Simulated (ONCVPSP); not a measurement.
# Oxygen: generating and testing an ONCV potential

Do these settings give a usable potential? It is generated, then checked for transferability, scattering, ghosts and hardness.

Program: ONCVPSP 4.0.1.1 (patched build). Reference atom: PBE, scalar-relativistic, spherical and spin-unpolarised. All values are calculated.

**1. Starting point**

Typed settings, in words:

- element: oxygen (O, Z = 8)
- type: optimised norm-conserving Vanderbilt (ONCV)
- frozen core: [He]
- valence charge: 6
- reference configuration: 2s2 2p3 (charge +1)
- partial waves: 2s: rc 0.65 bohr, ncon 3, nbas 7, qcut 8.2 1/bohr, 2 projectors, debl 3.3 Ha; 2p: rc 2.10 bohr, ncon 4, nbas 8, qcut 6.3 1/bohr, 2 projectors, debl 4 Ha
- local potential: polynomial inside 0.65 bohr (lpopt 5, dvloc0 0 Ha)
- core correction: Teter function, fcfact 2.75, rcfact 1.8

The outer shells as boxes (Hund's rule for the drawing; the calculation is spin-unpolarised):

```
[He] core
2s [↑↓]
2p [↑ ][↑ ][↑ ]
```

**2. The generation run**

Input file O.dat:

```
# ATOM AND REFERENCE CONFIGURATION
# atsym  z   nc   nv     iexc    psfile
  O 8.00    1    2        4      upf
#
#   n    l    f
    1    0    2.00
    2    0    2.00
    2    1    3.00
#
# PSEUDOPOTENTIAL AND OPTIMIZATION
# lmax
    1
#
#   l,   rc,      ep,       ncon, nbas, qcut
    0    0.65    0.00    3    7    8.20
    1    2.10    0.00    4    8    6.30
#
# LOCAL POTENTIAL
# lloc, lpopt,  rc(5),   dvloc0
    4    5    0.65    0.00
#
# VANDERBILT-KLEINMAN-BYLANDER PROJECTORs
# l, nproj, debl
    0    2    3.30
    1    2    4.00
#
# MODEL CORE CHARGE
# icmod, fcfact, rcfact
    3    2.75    1.80
#
# LOG DERIVATIVE ANALYSIS
# epsh1, epsh2, depsh
   -3.00    5.00    0.02
#
# OUTPUT GRID
# rlmax, drl
    6.00    0.01
#
# TEST CONFIGURATIONS
# ncnf
    4
# nvcnf
#   n    l    f
    2
    2    0    2.00
    2    1    4.00
#
    2
    2    0    2.00
    2    1    2.00
#
    2
    2    0    2.00
    2    1    1.00
#
    2
    2    0    2.00
    2    1    3.50
#
```

Run with:

```
$ oncvpsp.x < O.dat > O.out
```

What the program wrote to O.out (without the consistency checks and plot data):

```text
ONCVPSP  (Optimized Norm-Conservinng Vanderbilt PSeudopotential)
scalar-relativistic version 4.0.1.1, modified

#   n    l    f        energy (Ha)
    1    0    2.00    -1.9608191E+01
    2    0    2.00    -1.4576146E+00
    2    1    3.00    -8.9851879E-01

Reference configufation results
  iterations    21
  all-electron total energy (Ha)   -7.43980121D+01

Begin loop to  construct optimized pseudo wave functions
and semi-local pseudopoentials for all angular momenta

   Wellstate for l =  0  n =  4
     eigenvalue =   1.8424
     asymptotic potential =   2.3424
     half-point radius =  2.8073

Calculating optimized projector #   1

 for l=   0

    Fraction of norm inside rc  0.161990
    Optimizing pswf for qcut=   8.22 a_B^-1,  ecut=  33.82 Ha
    Residual kinetic energy error=  3.71D-03 Ha

    Energy error per electron        Cutoff
         Ha          eV             Ha
         0.01000     0.27211       28.08
         0.00100     0.02721       63.14
         0.00010     0.00272      234.96
         0.00001     0.00027      312.31

Calculating optimized projector #   2

 for l=   0

    Fraction of norm inside rc  0.029279
    Optimizing pswf for qcut=   8.22 a_B^-1,  ecut=  33.82 Ha
    Residual kinetic energy error=  2.28D-03 Ha

    Energy error per electron        Cutoff
         Ha          eV             Ha
         0.01000     0.27211       21.75
         0.00100     0.02721       78.25
         0.00010     0.00272      427.85
         0.00001     0.00027      748.66

   Wellstate for l =  1  n =  5
     eigenvalue =   3.1015
     asymptotic potential =   3.6015
     half-point radius =  3.5662

Calculating optimized projector #   1

 for l=   1

    Fraction of norm inside rc  0.935890
    Optimizing pswf for qcut=   6.31 a_B^-1,  ecut=  19.88 Ha
    Residual kinetic energy error=  1.02D-05 Ha

    Energy error per electron        Cutoff
         Ha          eV             Ha
         0.01000     0.27211       12.52
         0.00100     0.02721       15.52
         0.00010     0.00272       17.72
         0.00001     0.00027       20.77

Calculating optimized projector #   2

 for l=   1

    Fraction of norm inside rc  0.157674
    Optimizing pswf for qcut=   6.31 a_B^-1,  ecut=  19.88 Ha
    Residual kinetic energy error=  6.44D-04 Ha

    Energy error per electron        Cutoff
         Ha          eV             Ha
         0.01000     0.27211       16.04
         0.00100     0.02721       19.55
         0.00010     0.00272       50.08
         0.00001     0.00027       63.70

Construct Vanderbilt / Kleinmman-Bylander projectors

B matrix Hermiticity error, ll=   0
   1   2   -1.4406E-04

  Orthonormal projector coefficients  5.9829E+01  8.4006E+00

B matrix Hermiticity error, ll=   1
   1   2    8.4571E-05

  Orthonormal projector coefficients -6.3970E+00 -1.2906E+00

Model core correction analysis
  based on d2Exc/dn_idn_j

d2excae - all-electron derivatives

   -6.156343D-02   -5.487376D-02
   -5.487677D-02   -5.462991D-02

d2excps - pseudofunction derivatives with no core correction

   -6.099308D-02   -5.579007D-02
   -5.579165D-02   -5.377925D-02

rms 2nd derivative error    8.254606E-04

rmatch, rhocmatch    0.4162    6.5779

Teter function model core charge with specified parameters

d2excps - pseudofunction derivatives with core correction

   -5.683281D-02   -5.366862D-02
   -5.366879D-02   -5.269263D-02

rms 2nd derivative error    2.694599E-03

Pseudoatom total energy  -14.761479

Diagnostic tests using Vanderbilt-Kleinman-Bylander pseudopotentials
  1 or more projectors used as specified by nproj input data

   l    rcore       rmatch      e in        delta e   norm test  slope test

   0   0.6518857   0.6716784  -1.4576146   0.0000035   1.0000145   0.9999800
   0   0.6518857   0.6716784   1.8423854   0.0018703   1.0000804   1.0000804

   1   2.1055991   2.1695296  -0.8985188  -0.0000005   1.0000434   1.0000454
   1   2.1055991   2.1695296   3.1014812   0.0000040   1.0000709   1.0000709

 Testing for bound ghosts
   n   l    E NL Schr. Eq   E Basis Diag.   E Cutoff

   1   0       -1.457611       -1.227038    436.95

   2   1       -0.898519       -0.898505     68.47

 Testing for highly-localized positive-energy ghosts
       l    <radius>/rc     E Basis Diag.   E Cutoff

Test configuration 0

   n   l     f        eae           eps        diff
   1   0  2.0000  -19.60819054
   2   0  2.0000   -1.45761465   -1.45761114    3.51D-06
   2   1  3.0000   -0.89851879   -0.89851927   -4.77D-07

    Total energies and differences
      AE_ref= -7.43980121D+01  AE_tst= -7.43980121D+01  dif=  0.00D+00
      PS_ref= -1.47614789D+01  PS_tst= -1.47614789D+01  dif= -7.11D-15
      PSP excitation error=  7.11D-15

Test configuration 1

   n   l     f        eae           eps        diff
   1   0  2.0000  -18.91476935
   2   0  2.0000   -0.88057190   -0.87877531    1.80D-03
   2   1  4.0000   -0.33186936   -0.34020546   -8.34D-03

    Total energies and differences
      AE_ref= -7.43980121D+01  AE_tst= -7.50018258D+01  dif= -6.04D-01
      PS_ref= -1.47614789D+01  PS_tst= -1.53713825D+01  dif= -6.10D-01
      PSP excitation error=  6.09D-03

Test configuration 2

   n   l     f        eae           eps        diff
   1   0  2.0000  -20.49678569
   2   0  2.0000   -2.14418580   -2.13013075    1.41D-02
   2   1  2.0000   -1.58911092   -1.55224131    3.69D-02

    Total energies and differences
      AE_ref= -7.43980121D+01  AE_tst= -7.31637494D+01  dif=  1.23D+00
      PS_ref= -1.47614789D+01  PS_tst= -1.35427734D+01  dif=  1.22D+00
      PSP excitation error=  1.56D-02

Test configuration 3

   n   l     f        eae           eps        diff
   1   0  2.0000  -21.56493167
   2   0  2.0000   -2.92121457   -2.87080957    5.04D-02
   2   1  1.0000   -2.38713604   -2.27474664    1.12D-01

    Total energies and differences
      AE_ref= -7.43980121D+01  AE_tst= -7.11841145D+01  dif=  3.21D+00
      PS_ref= -1.47614789D+01  PS_tst= -1.16341168D+01  dif=  3.13D+00
      PSP excitation error=  8.65D-02

Test configuration 4

   n   l     f        eae           eps        diff
   1   0  2.0000  -19.23557616
   2   0  2.0000   -1.15363347   -1.15425893   -6.25D-04
   2   1  3.5000   -0.59818768   -0.60519622   -7.01D-03

    Total energies and differences
      AE_ref= -7.43980121D+01  AE_tst= -7.47708363D+01  dif= -3.73D-01
      PS_ref= -1.47614789D+01  PS_tst= -1.51363408D+01  dif= -3.75D-01
      PSP excitation error=  2.04D-03
```

Wall time 3.3 s (1 thread of Neoverse-N1, shared host).

Partial waves on a coarse radial grid (AE all-electron, PS pseudo):

```csv
r (bohr),2s AE,2s PS
0.105,-0.4397,0.0973
0.210,-0.2239,0.2153
0.315,0.1381,0.3673
0.420,0.4684,0.5425
0.525,0.7163,0.7247
0.630,0.8776,0.8776
0.735,0.9641,0.9641
0.840,0.9927,0.9927
0.945,0.9798,0.9798
1.050,0.9388,0.9388
1.155,0.8803,0.8803
1.260,0.8121,0.8121
1.365,0.7398,0.7398
1.470,0.6672,0.6672
1.575,0.5969,0.5969
1.680,0.5305,0.5305
1.785,0.4689,0.4689
1.890,0.4126,0.4126
1.995,0.3617,0.3617
2.100,0.3161,0.3161
2.205,0.2754,0.2754
2.310,0.2394,0.2394
2.415,0.2076,0.2076
2.520,0.1797,0.1797
2.625,0.1553,0.1553
2.730,0.1339,0.1339
```

Densities times 4π (e/bohr³); a dash where the program caps the true core:

```csv
r (bohr),pseudo valence,true core,model core
0.105,2.011,–,17
0.315,4.89,29.25,10.24
0.525,7.836,1.367,3.517
0.735,7.768,0.06934,0.5879
0.945,5.422,0.003704,0.02865
1.155,3.09,0.000206,9.493e-05
1.365,1.561,1.182e-05,0.0001382
1.575,0.7544,6.769e-07,1.142e-05
1.785,0.3714,0,3.552e-06
1.995,0.1898,0,1.698e-06
2.205,0.09863,0,1e-07
2.415,0.05159,0,0
2.625,0.02716,0,0
```

**3. The configuration tests of the same run**

Excitation and ionisation energies from 2s2 2p3, with the error of the potential.

| valence configuration | charge | ΔE all-electron (eV) | error AE − PS (meV) |
| --- | --- | --- | --- |
| 2s2 2p4 | 0 | -16.431 | +166 |
| 2s2 2p2 | +2 | 33.587 | +424 |
| 2s2 2p1 | +3 | 87.454 | +2354 |
| 2s2 2p3.5 | +0.5 | -10.145 | +56 |

**4. Logarithmic derivatives**

Taken from the files of the generation run. The phase is arctan(r·R′/R) of the radial function R, unwrapped, with energies in Ha. A pole is an energy at which the radial function vanishes at the test radius. The pseudo phase is shifted by a multiple of π to meet the all-electron one at the reference energy. Levels narrower than the energy grid can be missing from the poles. The last column is the largest difference on the grid between −0.5 and +0.5 Ha.

```tsv
channel	radius (bohr)	reference (Ha)	poles AE	poles PS	window around the reference with phases within 0.05 rad (Ha)	largest difference near zero (rad)
s	0.66	-1.46	none	none	the whole range	0.000
p	2.13	-0.90	-0.74, 2.68	-0.74, 2.67	below 4.3	0.032
```

Phases (rad) along the scan:

```csv
E (Ha),p AE,p PS,s AE,s PS
-2.98,1.302,1.302,0.083,0.083
-2.54,1.264,1.263,-0.025,-0.025
-2.10,1.202,1.201,-0.135,-0.135
-1.66,1.075,1.073,-0.245,-0.246
-1.22,0.514,0.510,-0.354,-0.354
-0.78,-1.512,-1.513,-0.457,-0.457
-0.34,-1.905,-1.909,-0.554,-0.554
0.10,-2.326,-2.342,-0.644,-0.644
0.54,-3.385,-3.424,-0.726,-0.726
0.98,-4.189,-4.204,-0.800,-0.800
1.42,-4.457,-4.463,-0.867,-0.867
1.86,-4.582,-4.585,-0.927,-0.927
2.30,-4.660,-4.661,-0.982,-0.981
2.74,-4.721,-4.721,-1.030,-1.030
3.18,-4.778,-4.778,-1.074,-1.074
3.62,-4.846,-4.847,-1.114,-1.114
4.06,-4.950,-4.964,-1.150,-1.150
4.50,-5.188,-5.314,-1.183,-1.183
4.94,-6.159,-6.976,-1.212,-1.213
```

**5. Plane-wave cutoff and ghosts**

Read off the output, the cutoffs (Ha) at which the residual kinetic energy of the hardest occupied pseudo-wave falls to 1 and 0.1 mHa per electron: 63 Ha and 235 Ha.

The program's own ghost test: no bound ghost flagged; no localised positive-energy state flagged.

Cutoff (Ha) at which the first wave of each channel reaches a given error (Ha per electron):

```csv
error,s,p
1.0e-02,28.1,12.5
3.2e-03,34.7,14.0
1.0e-03,63.1,15.5
3.2e-04,126.2,16.6
1.0e-04,235.0,17.7
3.2e-05,281.4,19.1
1.0e-05,312.3,20.8
```

**6. Results**

```
                                                quantity                   value
  cutoffs for 1 and 0.1 mHa per electron, occupied waves        63 Ha and 235 Ha
                                            bound ghosts              none found
                                          GHOST(+) flags      none at low energy
                            largest test error (AE − PS)  +2354 meV, for 2s2 2p1
largest phase difference near zero energy, channels read               0.032 rad
 rms error of d²Exc/dn², without and with the model core       0.83 and 2.69 mHa
```

By total energies transferability is poor: the largest error is 2354 meV on 87.5 eV, for 2s2 2p1. That test lies far up in energy; among those under 40 eV, nearer to bonding, the largest error is 424 meV. The potential is hard: the looser tolerance needs 63 Ha. The tighter tolerance needs 235 Ha, and converged work needs a cutoff nearer that. At the looser tolerance the 2s wave is the slowest; 2p needs 16 Ha. The program's ghost test flags no bound state. Of the channels read, p scatters worst near zero energy, by up to 0.03 rad.
